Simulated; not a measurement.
# MnGa15As16: the cost of one run

Method: DFT LDA, scalar-relativistic, plane waves, PAW.

9 further runs of the same task are left out: 1 that didn't finish, 8 set aside as unsound or not needed.

## 1. The structure to begin with

The structure is cubic, space group F-43m (No. 216). Conventional cell: a = 5.603 Å, b = 5.603 Å, c = 5.603 Å, α = 90.00°, β = 90.00°, γ = 90.00°. Around Ga (site symmetry -43m) lie 4 As at 2.43 Å. As (site symmetry -43m) has 4 Ga at 2.43 Å as nearest neighbours.

As a file:

```
CELL_PARAMETERS angstrom
0.00000 2.80169 2.80169
2.80169 0.00000 2.80169
2.80169 2.80169 0.00000
ATOMIC_POSITIONS crystal
Ga 0.00000 0.00000 0.00000
As 0.75000 0.75000 0.75000
```

It goes back to an entry of the Materials Project.

This cell was relaxed beforehand with the same method: volume 21.99 Å³/atom, gap on the mesh 0.49 eV.

The host's static dielectric tensor, from an earlier linear-response run, has a mean of 15.83.

The perfect supercell (rows 1 1 -3; -3 1 1; 1 1 1 in vectors of this cell) comes from an earlier run at this level (32 atoms, E(σ→0) -135695.7154 eV, gap 0.45 eV on its own mesh).

## 2. The defect cell

The atom at (0.250, 0.750, 0.000) of the supercell is replaced. A small random displacement (spread 0.06 Å) lets the symmetry of the site break.

## 3. Relaxing the defect, charge 0

Contents of input.yaml:

```yaml
crystal:
  lattice:
    - [-5.6033815718, -5.6033815718, 5.6033815718]
    - [5.6033815718, -5.6033815718, -5.6033815718]
    - [5.6033815718, 5.6033815718, 5.6033815718]
  atoms:
    - { symbol: Mn, position: [0.2636927593, 0.7623735546, 0.0130545053], spin: 4.0 }
    - { symbol: Ga, position: [0.0, 0.75, 0.25] }
    - { symbol: Ga, position: [0.5, 0.5, 0.0] }
    - { symbol: Ga, position: [0.25, 0.5, 0.25] }
    - { symbol: Ga, position: [0.0, 0.5, 0.5] }
    - { symbol: Ga, position: [0.75, 0.75, 0.5] }
    - { symbol: Ga, position: [0.5, 0.75, 0.75] }
    - { symbol: Ga, position: [0.0, 0.0, 0.0] }
    - { symbol: Ga, position: [0.75, 0.25, 0.0] }
    - { symbol: Ga, position: [0.5, 0.25, 0.25] }
    - { symbol: Ga, position: [0.25, 0.25, 0.5] }
    - { symbol: Ga, position: [0.0, 0.25, 0.75] }
    - { symbol: Ga, position: [0.75, 0.5, 0.75] }
    - { symbol: Ga, position: [0.75, 0.0, 0.25] }
    - { symbol: Ga, position: [0.5, 0.0, 0.5] }
    - { symbol: Ga, position: [0.25, 0.0, 0.75] }
    - { symbol: As, position: [0.2463231799, 0.750671138, 0.7457069417] }
    - { symbol: As, position: [-0.0122490186, 0.7368621558, -0.0173223451] }
    - { symbol: As, position: [0.5, 0.5, 0.75] }
    - { symbol: As, position: [0.254946292, 0.5061806163, 0.0038303227] }
    - { symbol: As, position: [0.0, 0.5, 0.25] }
    - { symbol: As, position: [0.75, 0.75, 0.25] }
    - { symbol: As, position: [0.5, 0.75, 0.5] }
    - { symbol: As, position: [0.0, 0.0, 0.75] }
    - { symbol: As, position: [0.75, 0.25, 0.75] }
    - { symbol: As, position: [0.5, 0.25, 0.0] }
    - { symbol: As, position: [0.25, 0.25, 0.25] }
    - { symbol: As, position: [0.0, 0.25, 0.5] }
    - { symbol: As, position: [0.75, 0.5, 0.5] }
    - { symbol: As, position: [0.75, 0.0, 0.0] }
    - { symbol: As, position: [0.5057301822, 0.0185761523, 0.2679049544] }
    - { symbol: As, position: [0.25, 0.0, 0.5] }
  host:
    lattice:
      - [0.0, 2.8016907859, 2.8016907859]
      - [2.8016907859, 0.0, 2.8016907859]
      - [2.8016907859, 2.8016907859, 0.0]
    atoms:
      - { symbol: Ga, position: [0.0, 0.0, 0.0] }
      - { symbol: As, position: [0.75, 0.75, 0.75] }
basis:
  ecutwfc: 420
  xc_grid: 2
kpoints:
  mp_grid: { grid: [1, 1, 1], shift: [0.0, 0.0, 0.0] }
hamiltonian:
  xc: lda
scf:
  occupations: { method: gaussian, width: 0.02 }
output:
  forces: true
  stress: false
  eigenvalues: true
  populations: true
  charged_corrections:
    defect_position: [0.25, 0.75, 0.0]
    epsilon: [[15.8256, 0.0, 0.0], [0.0, 15.8256, 0.0], [0.0, 0.0, 15.8256]]
magnetization:
  spin_polarized: true
relax:
  adjacent_minimum: "off"
  f_tol: 0.025
  max_steps: 45
```

Started as:

```bash
$ dft run input.yaml --threads 4 --pin off --max-ram 8192MiB --backend cpu --events-out ev --progress --plain --runs-dir out
```

**Question.** How long does this run take on 4 threads of Intel Xeon at 2.70GHz, shared host, and how much memory does it need?

About 2 min, with a peak of 1.5 GiB.
